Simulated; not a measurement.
# BaC8: from a guess to a relaxed structure, part 4 of 4

Where does this trial cell of BaC8 go when cell and atoms are let free?

DFT PBE, scalar-relativistic, plane waves, PAW.

### 7 Changed: ecutrho_ratio 8

The input, input.yaml:

```yaml
crystal:
  lattice:
    - [4.336134702, 0.0, 0.0]
    - [-2.168067351, 3.7552028061, 0.0]
    - [0.0, 0.0, 5.5187394125]
  atoms:
    - { symbol: Ba, position: [0.0, 0.0, 0.0] }
    - { symbol: C, position: [0.6618267165, 0.0, 0.5] }
    - { symbol: C, position: [0.0, 0.6618267165, 0.5] }
    - { symbol: C, position: [0.3381732835, 0.3381732835, 0.5] }
    - { symbol: C, position: [0.3333333333, 0.6666666667, 0.3492800518] }
    - { symbol: C, position: [0.3333333333, 0.6666666667, 0.6507199482] }
    - { symbol: C, position: [0.6666666667, 0.3333333333, 0.6507199482] }
    - { symbol: C, position: [0.6666666667, 0.3333333333, 0.3492800518] }
    - { symbol: C, position: [0.0, 0.0, 0.5] }
basis:
  ecutwfc: 420
  ecutrho_ratio: 8
kpoints:
  mp_grid: { grid: [12, 12, 8] }
hamiltonian:
  xc: pbe
scf:
  occupations: { method: gaussian, width: 0.1 }
output:
  forces: true
  eigenvalues: true
  stress: true
```

Command:

```
$ dft run input.yaml --threads 1 --pin off --max-ram 2560MiB --backend cpu --events-out ev --progress --plain --runs-dir out
```

The log of the run (excerpt; [...] marks lines left out):

```text
Warning: RAYON_NUM_THREADS=1 ignored (pool sized by the plan → 1); use --threads N
[...]
Pseudopotentials: kind: paw
Pseudopotential: Ba, paw, valence charge 10, recommended cutoff 420 eV (normal), Ba.paw
Pseudopotential: C, paw, valence charge 4, recommended cutoff 420 eV (normal), C.paw
Functional definition: PBE
[...]
Crystal: 9 atoms, lattice volume = 89.862 Å³
[...]
  atom   5  C      0.00000000     0.00000000     0.00027696
  atom   6  C      0.00000000     0.00000000    -0.00027696
  atom   7  C      0.00000000    -0.00000000    -0.00027696
  atom   8  C      0.00000000    -0.00000000     0.00027696
[...]
--- Stress (GPa, compression-positive) ---
       -0.001458       0.000000       0.000000
        0.000000      -0.001458       0.000000
        0.000000       0.000000      -0.018420
  P = ⅓ Tr σ = -0.0071 GPa (-0.071 kbar)
--- Band table (eV; the first three rows and the last of 95) ---
[...]
```

Run time: 32 s. Hardware: 1 thread of Arm Neoverse V1, shared host; peak memory 0.57 GiB.

```
    run     ending  energy change  pressure (GPa)  gap (eV)  force (eV/Å)  cycles     time
 step 6  converged              0             0.0      0.00          0.00       -  3.6 min
variant  converged   0.0 meV/atom             0.0      0.00          0.00       8     32 s
```

Changing the numerical grids hardly moves the energy: 0.0 meV/atom.

### 8 What came out

This closing draws on all 4 parts. Changes of volume or cell count from the first structure of part 1.

```
                              quantity                                                                       value
symmetry at the end (tolerance 0.05 Å)                                                 space group P-62m (No. 189)
                     conventional cell  a = 4.336 Å, b = 4.336 Å, c = 5.519 Å, α = 90.00°, β = 90.00°, γ = 120.00°
                                volume                                                                9.98 Å³/atom
              energy over the elements                                                               +1.30 eV/atom
                       gap on the mesh                                                                none (metal)
```

In words: The space group P-62m (No. 189) is kept, and the volume per atom shrinks by 29.9 % from the first guess. With a positive formation energy it can't be a ground state. No finished test with a distortion of lower symmetry is shown, so the end may be a saddle point. Other magnetic orders were not searched.
